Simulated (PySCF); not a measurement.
# C4NiO4 ([Ni(CO)4]2+): the cost of one run

Computed with PySCF 2.14.0 and routines of our own; the level stands in each step. Atoms count from 0.

### Step 1. The starting structure

9 atoms, charge 2, multiplicity 1; geometry from: GFN2-xTB.

### Step 2. Magnetic properties: GIAO KT3/def2-SVP Ni:def2-TZVP

What the job is given:

```
{"job": {"kind": "mag", "xc": "KT3", "basis": {"default": "def2-SVP", "Ni": "def2-TZVP"}}, "charge": 2, "multiplicity": 1}
Ni     0.000260    -0.000640    -0.000810
C      1.832370    -0.001800    -0.037950
O      2.937970     0.000870    -0.064360
C      0.001190     1.832510     0.013650
O      0.003480     2.938480     0.030100
C     -1.832630     0.000420     0.027610
O     -2.938660     0.002840     0.042210
C     -0.000350    -1.833360    -0.004870
O     -0.003630    -2.939330    -0.005580
```

Level: GIAO KT3/def2-SVP Ni:def2-TZVP magnetisability, rotational g tensor and spin-rotation constants, non-relativistic, gas phase.

Command:

```bash
> OMP_NUM_THREADS=1 python excited_run.py task.json out
```

One launch serves the whole session: the jobs run in the order shown.

**Question.** How long does this first job take on 1 thread of Arm Neoverse V2, shared host, and how much memory does it need?

About 61 s, with a peak of 1.1 GiB.
